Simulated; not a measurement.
# CH6GeTe: rigid scan of one bond length from a Python script

How does the energy of CH6GeTe change as one bond is stretched? The task is a rigid scan of one bond length, for CH6GeTe. SMILES: [GeH3][CH2][TeH].

Computed with an electronic-structure code through its Python package. Level of theory: r2SCAN+D4/def2-SVP.

### Step 1. The structure

Bond lengths: Ge1–C2 1.881 Å, C2–Te3 2.140 Å, Ge1–H4 1.511 Å, Ge1–H5 1.567 Å, Ge1–H6 1.594 Å, C2–H7 1.140 Å, C2–H8 1.093 Å, Te3–H9 1.761 Å. Angles: Ge1–C2–Te3 109.5°, Ge1–C2–H7 109.2°, Ge1–C2–H8 109.9°, Te3–C2–H7 110.1°, Te3–C2–H8 111.0°, H7–C2–H8 107.2°, C2–Ge1–H4 110.7°, C2–Ge1–H5 112.4°, C2–Ge1–H6 111.5°, H4–Ge1–H5 107.3°, H4–Ge1–H6 106.7°, H5–Ge1–H6 108.0°, C2–Te3–H9 90.6°.

No structure file is read: the coordinates are typed or built in the script.

### Step 2. Script

File scan.py:

```python
"""Stretching a bond of CH6GeTe, the rest held rigid."""

import dft as az
import matplotlib.pyplot as plt
import numpy as np

GEOMETRY = """
Ge   -0.52530    0.85070   -0.83440
C     0.47150   -0.46800    0.06270
Te   -0.31480   -0.73840    2.03410
H    -1.98070    0.45430   -0.91800
H    -0.02280    1.08640   -2.29970
H    -0.47480    2.24600   -0.06540
H     1.56220   -0.14030    0.11720
H     0.44330   -1.40380   -0.50180
H     0.92990   -1.93310    2.38820
"""


def main() -> None:
    system = az.Crystal.molecule()
    for line in GEOMETRY.strip().splitlines():
        symbol, *xyz = line.split()
        system = system.atom(symbol, [float(v) for v in xyz])

    symbols = [site.symbol for site in system.cartesian_sites]
    start = np.array([site.position_ang for site in system.cartesian_sites])
    axis = (start[3] - start[0]) / np.linalg.norm(start[3] - start[0])
    moving = [3]
    lengths, energies = [1.329, 1.39, 1.45, 1.511, 1.571, 1.632, 1.692, 1.783], []
    for length in lengths:
        xyz = start.copy()
        xyz[moving] += (length - np.linalg.norm(start[3] - start[0])) * axis
        point = az.Crystal.molecule()
        for symbol, place in zip(symbols, xyz):
            point = point.atom(symbol, place.tolist())
        calculation = (
            point.calculation()
            .basis(gaussian="def2-SVP")
            .functional("r2SCAN", dispersion="d4")
        )
        r = calculation.run(threads=1).report
        energies.append(r["free_energy_ev"])
        print(f"r = {length:6.3f} A  E = {energies[-1]:.5f} eV  <S^2> = {abs(r['mean_field']['state']['spin_squared']):.3f}")

    # quartic fit about the minimum
    fit = np.polynomial.Polynomial.fit(lengths, np.array(energies) - min(energies), 4).convert()
    roots = [r.real for r in fit.deriv().roots() if abs(r.imag) < 1e-9 and fit.deriv(2)(r.real) > 0]
    r_e = min(roots, key=lambda r: abs(r - lengths[int(np.argmin(energies))]))
    print(f"minimum of the fit at {r_e:.4f} A, force constant {fit.deriv(2)(r_e):.2f} eV/A^2")
    plt.figure(figsize=(4.5, 3))
    plt.plot(lengths, np.array(energies) - min(energies), "o-")
    plt.xlabel("bond length (A)")
    plt.ylabel("E - E(min) (eV)")
    plt.tight_layout()
    plt.savefig("scan.png", dpi=100)


if __name__ == "__main__":
    main()
```

### Step 3. Launch

Run with:

```
$ python scan.py
```

Output:

```text
r =  1.329 A  E = -64938.96919 eV  <S^2> = 0.000
r =  1.390 A  E = -64939.24756 eV  <S^2> = 0.000
r =  1.450 A  E = -64939.40557 eV  <S^2> = 0.000
r =  1.511 A  E = -64939.47482 eV  <S^2> = 0.000
r =  1.571 A  E = -64939.47342 eV  <S^2> = 0.000
r =  1.632 A  E = -64939.41781 eV  <S^2> = 0.000
r =  1.692 A  E = -64939.32262 eV  <S^2> = 0.000
r =  1.783 A  E = -64939.12365 eV  <S^2> = 0.000
minimum of the fit at 1.5385 A, force constant 16.90 eV/A^2
```

Run time: 56 s. Hardware: 1 thread of Arm Neoverse V1, shared host; peak memory 0.26 GiB.

### Step 4. Run by run

The 8 runs, in the order started:

| run | distance (Å) | energy from run 4 (eV) | SCF cycles | CPU time (s) |
| --- | --- | --- | --- | --- |
| 1 | 1.33 | 0.5056 | 17 | 6.6 |
| 2 | 1.39 | 0.2273 | 17 | 6.8 |
| 3 | 1.45 | 0.0692 | 17 | 6.9 |
| 4 | 1.51 | 0.0000 | 17 | 6.9 |
| 5 | 1.57 | 0.0014 | 17 | 6.8 |
| 6 | 1.63 | 0.0570 | 17 | 6.8 |
| 7 | 1.69 | 0.1522 | 17 | 6.9 |
| 8 | 1.78 | 0.3512 | 17 | 7.4 |

### Step 5. Summary of results

| quantity | value |
| --- | --- |
| bond length at the fit's minimum | 1.5385 Å |
| runs compared | 8 |
| range of energy | 0.506 eV |
| lowest point, distance (Å) | 1.51 |

In words: The lowest point, at 1.51, lies inside the range. The ends stand 0.506 and 0.351 eV above it. The distance scanned is the script's pair 0, 3. What to keep in mind:
- The rest of the molecule is held rigid at a force-field or estimated start geometry, and the basis set is modest; single-reference methods fail as a bond breaks.
- def2 sets replace the cores of elements past krypton by effective core potentials.
- The orbitals are restricted, so S² is zero by construction.
